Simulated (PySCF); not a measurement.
**doublet [B2O3]+ at 4 levels**

Wanted: a comparison of 4 runs (UHF/STO-3G, UHF/3-21G, UB3LYP/6-31G*, USCS-MP2/6-311+G**) of doublet [B2O3]+. Input form: a Python script.

The results are computed with PySCF 2.14.0.

1 further run of the same task is left out (set aside as unsound or not needed).

### 1 The system as given

[B2O3]+: 5 atoms, total charge +1, spin state doublet. SMILES of the parent species: `O=BOB=O`. The shape is that of a GFN2-xTB optimisation. That shape belongs to the parent species and isn't relaxed for this state.

Bond lengths: O1–B2 1.195 Å, B2–O3 1.286 Å, O3–B4 1.286 Å, B4–O5 1.195 Å. Angles: O1–B2–O3 179.8°, B2–O3–B4 179.9°, O3–B4–O5 179.6°.

### 2 A single-point energy at UHF/STO-3G (run 1)

input.py reads:

```python
from pyscf import gto, scf

mol = gto.M(
    atom=[
    ('O', (-0.951530, 0.213240, -2.280750)),
    ('B', (-0.493950, 0.113000, -1.181890)),
    ('O', (-0.000100, 0.000590, 0.000160)),
    ('B', (0.493420, -0.108740, 1.182470)),
    ('O', (0.952160, -0.218090, 2.280010)),
],
    charge=1,
    max_memory=1860,
    basis='sto-3g',
    spin=1,
    verbose=4,
)

hf = scf.UHF(mol)
hf.conv_tol = 1e-10
hf.kernel()
if not hf.converged:
    hf = hf.newton().run(hf.mo_coeff, hf.mo_occ)

e_tot = hf.e_tot
print('E(%s) = %.9f' % ('HF', e_tot))
```

Command:

```console
OMP_NUM_THREADS=1 python input.py
```

What it wrote:

```text
PySCF version 2.14.0

[... 39 lines left out ...]
WARN: beta  nocc = 16  HOMO -0.4569680907982 >= LUMO -0.456967607647205
[... 58 lines left out ...]
converged SCF energy = -270.135912175146  <S^2> = 1.1048345  2S+1 = 2.3279472
E(HF) = -270.135912175
```

It took 0.73 s on 1 thread of Arm Neoverse V1, shared host; peak memory 0.099 GiB.

### 3 A single-point energy at UHF/3-21G (run 2)

geometry.xyz reads:

```xyz
5

O     -0.951530     0.213240    -2.280750
B     -0.493950     0.113000    -1.181890
O     -0.000100     0.000590     0.000160
B      0.493420    -0.108740     1.182470
O      0.952160    -0.218090     2.280010
```

run.py reads:

```python
from pyscf import gto, scf

system = gto.M(
    atom='geometry.xyz',
    max_memory=1860,
    spin=1,
    charge=1,
    verbose=3,
    basis='3-21g',
)

mf = scf.UHF(system)
mf.conv_tol = 1e-10
mf.kernel()
if not mf.converged:
    mf = mf.newton().run(mf.mo_coeff, mf.mo_occ)

e_final = mf.e_tot
print('Final energy', e_final)
```

Command:

```console
OMP_NUM_THREADS=1 python run.py
```

What it wrote:

```text
converged SCF energy = -272.182113009359  <S^2> = 0.98162799  2S+1 = 2.2195747
Final energy -272.1821130093593
```

It took 0.85 s on 1 thread of Arm Neoverse V1, shared host; peak memory 0.1 GiB.

Run 3 isn't shown in full; the table further down has it.

### 4 A single-point energy at USCS-MP2/6-311+G(d,p) (run 4)

job.py reads:

```python
from pyscf import gto, mp

system = gto.Mole()
system.atom = '''
O     -0.951530     0.213240    -2.280750
B     -0.493950     0.113000    -1.181890
O     -0.000100     0.000590     0.000160
B      0.493420    -0.108740     1.182470
O      0.952160    -0.218090     2.280010
'''
system.spin = 1
system.charge = 1
system.verbose = 4
system.max_memory = 1860
system.basis = '6-311+g**'
system.build()

hf = system.UHF()
hf.conv_tol = 1e-10
hf.kernel()
if not hf.converged:
    hf = hf.newton().run(hf.mo_coeff, hf.mo_occ)

pt = mp.MP2(hf, frozen=5).run()
etot = hf.e_tot + 1.2 * pt.e_corr_os + pt.e_corr_ss / 3
print('Final energy', etot)
```

Command:

```console
OMP_NUM_THREADS=1 python job.py
```

What it wrote:

```text
PySCF version 2.14.0

[... 39 lines left out ...]
WARN: beta  nocc = 16  HOMO -0.513148108283144 >= LUMO -0.513148072489242
[... 78 lines left out ...]
converged SCF energy = -273.757508794177  <S^2> = 0.97545881  2S+1 = 2.2140089
[... 1 line left out ...]
******** <class 'pyscf.mp.ump2.UMP2'> ********
nocc = (np.int64(12), np.int64(11)), nmo = (105, 105)
frozen orbitals 5
E(UMP2) = -274.44176899521  E_corr = -0.684260201032803
E(SCS-UMP2) = -274.411782457748  E_corr = -0.654273663570821
E_corr(same-spin) = -0.192506051156011
E_corr(oppo-spin) = -0.491754149876792
Final energy -274.41178245774813
```

It took 7.8 s on 1 thread of Arm Neoverse V1, shared host; peak memory 0.33 GiB.

### 5 Overview of the runs

```csv
run,level,integration grid,frozen core orbitals,energy (Eh),HOMO energy (eV),LUMO energy (eV),⟨S²⟩,wall time
1,UHF/STO-3G,–,–,-270.135912,-15.88,-6.81,1.105,0.73 s
2,UHF/3-21G,–,–,-272.182113,-16.76,-10.47,0.982,0.85 s
3,UB3LYP/6-31G* (spherical functions),5,–,-275.083650,-16.40,-14.82,0.771,23 s
4,USCS-MP2/6-311+G**,–,5,-274.411782,-16.36,-10.67,0.975,7.8 s
```

### 6 Summary of results

```
                                                         quantity          value
                                              run 4: total energy  -274.41178 Eh
run 4: HOMO energy (Hartree–Fock orbitals) (highest over α and β)      -16.36 eV
 run 4: LUMO energy (Hartree–Fock orbitals) (lowest over α and β)      -10.67 eV
               run 4: correlation energy (5 core orbitals frozen)     -654.3 mEh
                         run 4: ⟨S²⟩ of the reference determinant          0.975
```

**Reading.** In run 1 the basis is minimal, so the values are rough. Spin contamination of the reference: run 1 ⟨S²⟩ = 1.10, run 2 ⟨S²⟩ = 0.98, run 4 ⟨S²⟩ = 0.98. All runs together took 33 s, the longest 23 s.
